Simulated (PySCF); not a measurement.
# C₄H₆Cl₄N₂Zr: NMR shieldings

Aim: compute the NMR shieldings of C₄H₆Cl₄N₂Zr (`CC#[N]->[Zr]([Cl])([Cl])([Cl])([Cl])<-[N]#CC`).

Computed with PySCF 2.14.0 and routines of our own; the level stands in each step. Atoms count from 0.

## (1) The system as given

17 atoms, charge 0, multiplicity 1; geometry from: GFN2-xTB.

## (2) Relaxing the molecule at PBE0-D3(BJ)/def2-SVP

Job settings and geometry (Å):

```
{"job": {"xc": "PBE0", "basis": "def2-SVP", "d3": "d3bj", "grid": 1, "maxiter": 30, "shake": 0.03, "kind": "geom"}, "charge": 0, "multiplicity": 1}
Zr    -1.330970     0.001910    -1.402500
N     -1.201090     0.002920     0.865100
C     -1.459530    -0.028290     1.971860
C     -1.536400    -0.061040     3.388820
H     -2.718250    -0.117840     3.551500
H     -1.223440     0.834300     3.861530
H     -1.142520    -0.967500     3.816710
Cl    -1.121100     0.146860    -3.711470
N      0.888140     0.041590    -1.149590
C      2.019180    -0.006650    -1.351480
C      3.410250    -0.044730    -1.541010
H      3.677390    -0.069290    -2.613350
H      3.758940    -0.892000    -1.109840
H      3.832660     0.867100    -1.111940
Cl    -3.686430     0.085430    -1.176650
Cl    -1.057310     2.421620    -1.043180
Cl    -1.138080    -2.214970    -1.184250
```

The run is started by

```
OMP_NUM_THREADS=1 python heavy_run.py task.json out
```

This one command runs all jobs of the session in turn.

Output:

```text
step   0  E = -2152.00737734  max force = 0.088764
step   1  E = -2152.02965714  max force = 0.057559
step   2  E = -2152.04084003  max force = 0.010517
step   3  E = -2152.04208787  max force = 0.002292
step   4  E = -2152.04232861  max force = 0.002486
step   5  E = -2152.04242407  max force = 0.002378
step   6  E = -2152.04256480  max force = 0.002340
step   7  E = -2152.04264489  max force = 0.001909
step   8  E = -2152.04267842  max force = 0.001966
step   9  E = -2152.04267493  max force = 0.000848
step  10  E = -2152.04267585  max force = 0.001365
step  11  E = -2152.04269724  max force = 0.001310
step  12  E = -2152.04271199  max force = 0.001281
step  13  E = -2152.04272486  max force = 0.001242
step  14  E = -2152.04273611  max force = 0.001197
step  15  E = -2152.04274592  max force = 0.001148
step  16  E = -2152.04275415  max force = 0.001097
step  17  E = -2152.04275773  max force = 0.001072
step  18  E = -2152.04275952  max force = 0.001057
step  19  E = -2152.04276035  max force = 0.001049
step  20  E = -2152.04276073  max force = 0.001045
step  21  E = -2152.04276093  max force = 0.001045
step  22  E = -2152.04276102  max force = 0.001043
step  23  E = -2152.04276107  max force = 0.001044
step  24  E = -2152.04276112  max force = 0.001043
step  25  E = -2152.04276117  max force = 0.001043
step  26  E = -2152.04276122  max force = 0.001042
step  27  E = -2152.04276127  max force = 0.001042
step  28  E = -2152.04276132  max force = 0.001041
step  29  E = -2152.04276137  max force = 0.001040
step  30  E = -2152.04276142  max force = 0.001041
optimisation not converged
```

Wall time 33 min (1 thread of Arm Neoverse N1, shared host); peak memory 1.3 GiB.

Along the way:

```tsv
step	energy from step 0 (eV)	largest force component (eV/Å)
0	0.0000	4.5644
1	-0.6063	2.9598
2	-0.9106	0.5408
3	-0.9445	0.1179
4	-0.9511	0.1278
5	-0.9537	0.1223
6	-0.9575	0.1203
7	-0.9597	0.0982
8	-0.9606	0.1011
9	-0.9605	0.0436
10	-0.9605	0.0702
11	-0.9611	0.0674
12	-0.9615	0.0659
13	-0.9619	0.0639
14	-0.9622	0.0616
15	-0.9624	0.0590
16	-0.9627	0.0564
17	-0.9627	0.0551
18	-0.9628	0.0544
19	-0.9628	0.0539
20	-0.9628	0.0537
21	-0.9628	0.0537
22	-0.9628	0.0536
23	-0.9628	0.0537
24	-0.9628	0.0536
25	-0.9628	0.0536
26	-0.9628	0.0536
27	-0.9628	0.0536
28	-0.9628	0.0535
29	-0.9628	0.0535
30	-0.9628	0.0535
```

Close pairs (by a distance rule), those that changed most:

```tsv
bond	before (Å)	after (Å)	change (Å)
Zr0–Cl16	2.236	2.408	+0.172
Zr0–N8	2.234	2.374	+0.140
Zr0–N1	2.271	2.376	+0.104
C3–H4	1.194	1.100	-0.095
C10–H12	1.013	1.099	+0.087
Zr0–Cl15	2.462	2.408	-0.054
C9–C10	1.404	1.445	+0.041
C3–H5	1.060	1.099	+0.040
```

The end geometry stands in the next job.

The optimisation stopped before it met its thresholds, so this geometry is not quite a stationary point, and what follows inherits that.

```tsv
at the end point	value
rotational constants (GHz, main isotopes)	0.459, 0.411, 0.324
dipole moment (D)	12.07
```

## (3) NMR shieldings: PBE0/pcSseg-1 Zr:us-x2c-TZVPall-2c Cl:us-pcSseg-1, spin–orbit

Job settings and geometry (Å):

```
{"job": {"kind": "hnmr", "xc": "PBE0", "basis": {"default": "pcSseg-1", "Zr": "us-x2c-TZVPall-2c", "Cl": "us-pcSseg-1"}, "rel": "so"}, "charge": 0, "multiplicity": 1}
Zr    -1.483014     0.193233    -1.506718
N     -1.376239     0.006125     0.859240
C     -1.455270    -0.062710     2.005967
C     -1.581557    -0.138277     3.443958
H     -2.646734    -0.141327     3.716675
H     -1.089095     0.728424     3.907295
H     -1.111798    -1.060740     3.813546
Cl    -1.198368     0.363083    -3.843972
N      0.880074     0.010159    -1.370407
C      2.029082    -0.046766    -1.420235
C      3.470670    -0.106498    -1.507606
H      3.772586    -0.098965    -2.564852
H      3.837174    -1.028245    -1.034060
H      3.910886     0.761645    -0.996761
Cl    -3.822646     0.361621    -1.238082
Cl    -0.899110     2.453422    -0.916261
Cl    -1.265204    -2.194764    -1.287468
```

With the program's defaults for keys left out, this is: PBE0/pcSseg-1 Zr:us-x2c-TZVPall-2c Cl:us-pcSseg-1 GIAO NMR shielding, X2C with spin-orbit coupling, screened-nuclear two-electron part, Gaussian nuclei, gas phase.

Output:

```text
spin-free SCF
coarse grid: 79264 points
cycle   1  E = -5709.4386096871  dE =  8.056e-01  |g| = 8.378e-01  |ddm| = 2.903e+01
cycle   2  E = -5708.8837570073  dE =  5.549e-01  |g| = 1.854e+00  |ddm| = 1.941e+00
cycle   3  E = -5709.6160905512  dE = -7.323e-01  |g| = 1.869e-01  |ddm| = 1.295e+00
cycle   4  E = -5709.6201016842  dE = -4.011e-03  |g| = 1.367e-01  |ddm| = 3.362e-01
cycle   5  E = -5709.6233583161  dE = -3.257e-03  |g| = 7.596e-02  |ddm| = 1.543e-01
cycle   6  E = -5709.6245451228  dE = -1.187e-03  |g| = 4.878e-03  |ddm| = 4.745e-02
cycle   7  E = -5709.6245502557  dE = -5.133e-06  |g| = 2.115e-03  |ddm| = 6.365e-03
final grid: 160440 points
cycle   8  E = -5709.6237072872  dE =  2.534e-07  |g| = 2.924e-03  |ddm| = 4.398e-03
cycle   9  E = -5709.6237012192  dE =  6.068e-06  |g| = 5.970e-03  |ddm| = 6.107e-03
cycle  10  E = -5709.6237087907  dE = -7.572e-06  |g| = 1.191e-03  |ddm| = 4.514e-03
cycle  11  E = -5709.6237091015  dE = -3.108e-07  |g| = 1.209e-04  |ddm| = 8.671e-04
cycle  12  E = -5709.6237091037  dE = -2.168e-09  |g| = 7.300e-05  |ddm| = 1.483e-04
converged SCF energy = -5709.6237091037
two-component SCF
cycle   1  E = -5709.4621017779  dE = -5.709e+03  |FDS-SDF| = 1.742e+01
cycle   2  E = -5709.8145326276  dE = -3.524e-01  |FDS-SDF| = 1.503e-01
cycle   3  E = -5709.8146948076  dE = -1.622e-04  |FDS-SDF| = 4.127e-03
cycle   4  E = -5709.8146986055  dE = -3.798e-06  |FDS-SDF| = 2.054e-03
cycle   5  E = -5709.8146990664  dE = -4.608e-07  |FDS-SDF| = 9.814e-04
cycle   6  E = -5709.8146992807  dE = -2.143e-07  |FDS-SDF| = 7.108e-04
cycle   7  E = -5709.8146994322  dE = -1.515e-07  |FDS-SDF| = 1.894e-04
cycle   8  E = -5709.8146994433  dE = -1.103e-08  |FDS-SDF| = 9.672e-05
cycle   9  E = -5709.8146994465  dE = -3.201e-09  |FDS-SDF| = 7.308e-06
converged, E = -5709.8146994465

Field gradients (au) and densities at the nuclei (bohr^-3)
atom        Vxx        Vyy        Vzz        centre      nuclear mean
  0 Zr    -0.0297    -0.4973     0.5270      67655.481      67511.511
  1 N      0.3058     0.3213    -0.6271        186.601        186.600
  2 C      0.1851     0.2419    -0.4270        114.925        114.925
  3 C     -0.1088    -0.1112     0.2200        114.376        114.376
  4 H     -0.1356    -0.1492     0.2847          0.368          0.368
  5 H     -0.1362    -0.1496     0.2858          0.369          0.369
  6 H     -0.1363    -0.1498     0.2860          0.370          0.370
  7 Cl    -0.1546    -0.3609     0.5156       3266.566       3266.465
  8 N      0.3056     0.3209    -0.6264        186.600        186.600
  9 C      0.1848     0.2423    -0.4271        114.925        114.925
 10 C     -0.1089    -0.1112     0.2201        114.376        114.376
 11 H     -0.1356    -0.1492     0.2848          0.368          0.368
 12 H     -0.1363    -0.1498     0.2861          0.370          0.370
 13 H     -0.1361    -0.1496     0.2857          0.369          0.369
 14 Cl    -0.1581    -0.3602     0.5184       3266.565       3266.464
 15 Cl    -0.3472    -0.4134     0.7606       3266.521       3266.420
 16 Cl    -0.3417    -0.4111     0.7528       3266.524       3266.423
without picture change
  0 Zr                           0.5351                    117508.233

Core orbital energies (eV)
atom   shell        mean    spread
  0 Zr 1s       -17874.618   0.000
  0 Zr 2s        -2495.895   0.000
  0 Zr 3s         -417.731   0.000
  0 Zr 4s          -58.751   0.000
  0 Zr 2p1/2     -2282.636   0.000
  0 Zr 2p3/2     -2196.941   0.005
  0 Zr 3p1/2      -338.007   0.000
  0 Zr 3p3/2      -324.157   0.012
  0 Zr 4p1/2       -36.658   0.000
  0 Zr 4p3/2       -34.860   0.031
  0 Zr 3d3/2      -183.691   0.010
  0 Zr 3d5/2      -181.223   0.014
  7 Cl 1s        -2776.059   0.000
  7 Cl 2s         -259.910   0.000
  7 Cl 3s          -21.946   0.000
  7 Cl 2p1/2      -197.569   0.000
  7 Cl 2p3/2      -195.896   0.037
 14 Cl 1s        -2776.057   0.000
 14 Cl 2s         -259.907   0.000
 14 Cl 3s          -21.944   0.000
 14 Cl 2p1/2      -197.567   0.000
 14 Cl 2p3/2      -195.893   0.037
 15 Cl 1s        -2775.815   0.000
 15 Cl 2s         -259.664   0.000
 15 Cl 3s          -21.700   0.000
 15 Cl 2p1/2      -197.324   0.000
 15 Cl 2p3/2      -195.650   0.045
 16 Cl 1s        -2775.819   0.000
 16 Cl 2s         -259.667   0.000
 16 Cl 3s          -21.697   0.000
 16 Cl 2p1/2      -197.327   0.000
 16 Cl 2p3/2      -195.653   0.045

vertical triplet (scalar unrestricted SCF): 4.491 eV

Shielding tensors (ppm)
atom      isotropic    diamagn.    paramagn.     s11        s22        s33       span
  0 Zr     1507.67     3540.11    -2032.44    1285.19    1553.84    1683.98     398.79
  1 N         7.85      338.85     -330.99    -155.00    -145.63     324.19     479.19
  2 C        56.00      272.97     -216.98     -48.27     -42.79     259.05     307.32
  3 C       183.00      250.71      -67.71     174.34     174.87     199.79      25.45
  4 H        29.01       24.62        4.39      24.02      27.12      35.88      11.85
  5 H        29.19       28.46        0.73      24.25      27.29      36.03      11.79
  6 H        29.22       28.57        0.65      24.28      27.26      36.12      11.83
  7 Cl      396.57     1131.03     -734.45      66.81     167.96     954.95     888.14
  8 N         7.93      338.83     -330.90    -154.95    -145.49     324.22     479.18
  9 C        55.96      273.00     -217.04     -48.25     -42.78     258.92     307.16
 10 C       183.00      250.71      -67.70     174.32     174.90     199.78      25.46
 11 H        29.01       24.59        4.42      24.03      27.11      35.90      11.87
 12 H        29.22       28.57        0.65      24.29      27.26      36.12      11.83
 13 H        29.18       28.52        0.67      24.24      27.30      36.01      11.76
 14 Cl      397.57     1131.04     -733.47      69.97     168.41     954.33     884.36
 15 Cl      533.43     1133.06     -599.63     312.42     371.01     916.86     604.44
 16 Cl      532.35     1132.84     -600.49     307.87     367.87     921.32     613.45
```

It took 36 min on 1 thread of Arm Neoverse N1, shared host; peak memory 2.9 GiB.

From this job:

```tsv
quantity	value
energy from spin-orbit coupling	-0.1910 Eh
```

Orbitals, density, ELF and potential are computed afterwards from the orbital file.

Frontier orbitals at PBE0/us-x2c-TZVPall-2c+us-pcSseg-1+pcSseg-1, with the share of their density that lies nearest to each atom:

```tsv
orbital	energy (eV)	lies on
HOMO	-7.84	4 Cl atoms about 24 % each
LUMO	-2.05	Zr0 48 %; Cl7, Cl14 about 8 % each; C2, C9 about 7 % each
```

ELF in a plane through or near 11 of the atoms.

Ten even steps from '0' (0.00) to '9' (1.00):
```
0000000000000000000000000000
0000000000000000000000000000
0000000000000000000000000000
0000000000000000000000000000
0000000000000000000000000000
0000000100000000000010000000
0000014640000000000464100000
0002664142100000112433552000
0009998395652002565927999000
0008996545875115776457998000
0000420268458118438610340000
0000000036794004976300000000
0000000000106446010000000000
0000000024426336254200000000
0000001378582442858741000000
0000001482847117483841000000
0000000278786116878720000000
0000000036763003676300000000
0000000001110000111000000000
0000000000000000000000000000
```
The map spans 14.2 Å across and 12.4 Å up, centred on the molecule. Atoms in the plane (x, y in Å): Zr0 (0.0, -2.1), N1 (1.6, -0.4), C2 (2.4, 0.4), C3 (3.5, 1.4), H4 (4.5, 0.8), Cl7 (-1.8, -3.6), N8 (-1.6, -0.4), C9 (-2.4, 0.4), C10 (-3.5, 1.4), H11 (-4.5, 0.8), Cl14 (1.9, -3.6).

On the surface of density 0.002 e/bohr³ the electrostatic potential runs from -1.45 V near Cl16 to 1.99 V near H6.

## (4) NMR shieldings: PBE0/pcSseg-1 Zr:us-x2c-TZVPall-2c Cl:us-pcSseg-1, spin-free

Settings changed since step 3:

```diff
@@ -1,2 +1,2 @@
-{"job": {"kind": "hnmr", "xc": "PBE0", "basis": {"default": "pcSseg-1", "Zr": "us-x2c-TZVPall-2c", "Cl": "us-pcSseg-1"}, "rel": "so"}, "charge": 0, "multiplicity": 1}
+{"job": {"kind": "hnmr", "xc": "PBE0", "basis": {"default": "pcSseg-1", "Zr": "us-x2c-TZVPall-2c", "Cl": "us-pcSseg-1"}, "rel": "sf"}, "charge": 0, "multiplicity": 1}
 Zr    -1.483014     0.193233    -1.506718
```

Level: PBE0/pcSseg-1 Zr:us-x2c-TZVPall-2c Cl:us-pcSseg-1 GIAO NMR shielding, spin-free X2C, Gaussian nuclei, gas phase.

Output:

```text
spin-free SCF
coarse grid: 79264 points
cycle   1  E = -5709.4386096871  dE =  8.056e-01  |g| = 8.378e-01  |ddm| = 2.903e+01
cycle   2  E = -5708.8837570073  dE =  5.549e-01  |g| = 1.854e+00  |ddm| = 1.941e+00
cycle   3  E = -5709.6160905512  dE = -7.323e-01  |g| = 1.869e-01  |ddm| = 1.295e+00
cycle   4  E = -5709.6201016842  dE = -4.011e-03  |g| = 1.367e-01  |ddm| = 3.362e-01
cycle   5  E = -5709.6233583161  dE = -3.257e-03  |g| = 7.596e-02  |ddm| = 1.543e-01
cycle   6  E = -5709.6245451228  dE = -1.187e-03  |g| = 4.878e-03  |ddm| = 4.745e-02
cycle   7  E = -5709.6245502557  dE = -5.133e-06  |g| = 2.115e-03  |ddm| = 6.365e-03
final grid: 160440 points
cycle   8  E = -5709.6237072872  dE =  2.534e-07  |g| = 2.924e-03  |ddm| = 4.398e-03
cycle   9  E = -5709.6237012192  dE =  6.068e-06  |g| = 5.970e-03  |ddm| = 6.107e-03
cycle  10  E = -5709.6237087907  dE = -7.572e-06  |g| = 1.191e-03  |ddm| = 4.514e-03
cycle  11  E = -5709.6237091015  dE = -3.108e-07  |g| = 1.209e-04  |ddm| = 8.671e-04
cycle  12  E = -5709.6237091037  dE = -2.168e-09  |g| = 7.300e-05  |ddm| = 1.483e-04
converged SCF energy = -5709.6237091037
check of the scalar solution
cycle   1  E = -5709.6237091037  dE = -5.710e+03  |FDS-SDF| = 1.432e+00
cycle   2  E = -5709.6238768327  dE = -1.677e-04  |FDS-SDF| = 8.757e-04
cycle   3  E = -5709.6238768301  dE =  2.615e-09  |FDS-SDF| = 1.462e-04
cycle   4  E = -5709.6238768269  dE =  3.140e-09  |FDS-SDF| = 1.925e-04
cycle   5  E = -5709.6238768349  dE = -7.936e-09  |FDS-SDF| = 7.976e-06
converged, E = -5709.6238768349

Field gradients (au) and densities at the nuclei (bohr^-3)
atom        Vxx        Vyy        Vzz        centre      nuclear mean
  0 Zr    -0.0298    -0.4967     0.5264      67639.669      67495.700
  1 N      0.3058     0.3212    -0.6271        186.601        186.600
  2 C      0.1851     0.2419    -0.4270        114.925        114.925
  3 C     -0.1088    -0.1112     0.2200        114.376        114.376
  4 H     -0.1356    -0.1492     0.2847          0.368          0.368
  5 H     -0.1362    -0.1496     0.2858          0.369          0.369
  6 H     -0.1363    -0.1498     0.2860          0.370          0.370
  7 Cl    -0.1543    -0.3606     0.5150       3266.581       3266.480
  8 N      0.3055     0.3209    -0.6264        186.600        186.600
  9 C      0.1848     0.2423    -0.4271        114.925        114.925
 10 C     -0.1089    -0.1112     0.2201        114.376        114.376
 11 H     -0.1356    -0.1492     0.2848          0.368          0.368
 12 H     -0.1363    -0.1498     0.2861          0.370          0.370
 13 H     -0.1361    -0.1496     0.2857          0.369          0.369
 14 Cl    -0.1578    -0.3599     0.5177       3266.580       3266.479
 15 Cl    -0.3470    -0.4132     0.7602       3266.537       3266.436
 16 Cl    -0.3415    -0.4108     0.7523       3266.540       3266.439
without picture change
  0 Zr                           0.5350                    117510.067

Core orbital energies (eV)
atom   shell        mean    spread
  0 Zr 1s       -17875.066   0.000
  0 Zr 2s        -2495.982   0.000
  0 Zr 3s         -417.751   0.000
  0 Zr 4s          -58.756   0.000
  0 Zr 2p        -2224.881   0.009
  0 Zr 3p         -328.675   0.019
  0 Zr 4p          -35.447   0.050
  0 Zr 3d         -182.217   0.015
  7 Cl 1s        -2776.058   0.000
  7 Cl 2s         -259.910   0.000
  7 Cl 3s          -21.946   0.000
  7 Cl 2p         -196.453   0.061
 14 Cl 1s        -2776.055   0.000
 14 Cl 2s         -259.907   0.000
 14 Cl 3s          -21.944   0.000
 14 Cl 2p         -196.450   0.061
 15 Cl 1s        -2775.814   0.000
 15 Cl 2s         -259.663   0.000
 15 Cl 3s          -21.700   0.000
 15 Cl 2p         -196.207   0.070
 16 Cl 1s        -2775.817   0.000
 16 Cl 2s         -259.666   0.000
 16 Cl 3s          -21.697   0.000
 16 Cl 2p         -196.210   0.069

Shielding tensors (ppm)
atom      isotropic    diamagn.    paramagn.     s11        s22        s33       span
  0 Zr     1132.78     3757.70    -2624.92     908.38    1182.82    1307.15     398.76
  1 N         6.55      338.49     -331.93    -159.49    -144.99     324.14     483.63
  2 C        55.70      272.88     -217.17     -48.44     -43.37     258.91     307.36
  3 C       182.47      250.25      -67.78     173.81     174.36     199.23      25.42
  4 H        28.97       24.62        4.35      23.96      27.08      35.87      11.91
  5 H        29.15       28.45        0.70      24.20      27.24      36.01      11.81
  6 H        29.18       28.57        0.61      24.24      27.21      36.09      11.85
  7 Cl      361.89     1149.90     -788.01      29.15     131.64     924.89     895.74
  8 N         6.64      338.47     -331.82    -159.47    -144.80     324.20     483.66
  9 C        55.67      272.91     -217.23     -48.41     -43.35     258.78     307.19
 10 C       182.47      250.25      -67.77     173.79     174.39     199.23      25.44
 11 H        28.97       24.58        4.39      23.97      27.06      35.89      11.93
 12 H        29.18       28.57        0.61      24.24      27.21      36.09      11.85
 13 H        29.15       28.51        0.63      24.20      27.26      35.98      11.79
 14 Cl      362.88     1149.92     -787.04      32.32     132.05     924.28     891.95
 15 Cl      498.78     1151.94     -653.15     274.53     333.78     888.04     613.51
 16 Cl      497.73     1151.72     -653.99     270.03     330.68     892.49     622.47
```

Run time: 10 min. Hardware: 1 thread of Arm Neoverse N1, shared host; peak memory 2.1 GiB.

## (5) Shieldings side by side

```tsv
run	Zr0	Cl14	Cl7	Cl15	Cl16	N1	N8	time
step 3, PBE0/pcSseg-1 Zr:us-x2c-TZVPall-2c Cl:us-pcSseg-1, spin–orbit	1507.7	397.6	396.6	533.4	532.4	7.9	7.9	36 min
step 4, PBE0/pcSseg-1 Zr:us-x2c-TZVPall-2c Cl:us-pcSseg-1, spin-free	1132.8	362.9	361.9	498.8	497.7	6.6	6.6	10 min
```

## (6) Summary of results

| quantity | value |
| --- | --- |
| rotational constants (main isotopes) | 0.46, 0.41, 0.32 GHz |
| energy from spin-orbit coupling (step 3, PBE0/pcSseg-1 Zr:us-x2c-TZVPall-2c Cl:us-pcSseg-1, spin–orbit) | -0.1910 Eh |
| shieldings (step 3, PBE0/pcSseg-1 Zr:us-x2c-TZVPall-2c Cl:us-pcSseg-1, spin–orbit) | Zr0 1507.7, N1 7.9, C2 56.0, C3 183.0, Cl7 396.6, N8 7.9, C9 56.0, C10 183.0, Cl14 397.6, Cl15 533.4, Cl16 532.4 ppm |
| surface potential, least and greatest | -1.45 V and 1.99 V |
| shieldings (step 4, PBE0/pcSseg-1 Zr:us-x2c-TZVPall-2c Cl:us-pcSseg-1, spin-free) | Zr0 1132.8, N1 6.6, C2 55.7, C3 182.5, Cl7 361.9, N8 6.6, C9 55.7, C10 182.5, Cl14 362.9, Cl15 498.8, Cl16 497.7 ppm |

In words: The start was shaken at random, so part of the energy gained undoes that. The optimisation took 30 steps and gained 0.963 eV; among the close pairs (by a distance rule), Zr0–Cl16 changed most, from 2.236 to 2.408 Å. A contracted two-component basis is stiff near heavy nuclei, so the absolute shieldings of the heavy atoms from it are rough. At PBE0/us-x2c-TZVPall-2c+us-pcSseg-1+pcSseg-1, counted by nearest atom on the grid, the HOMO lies on 4 Cl atoms about 24 % each, the LUMO on Zr0 48 %; Cl7, Cl14 about 8 % each. Zr0 moves most between the runs, by 375 ppm; the labels say what changes from run to run.
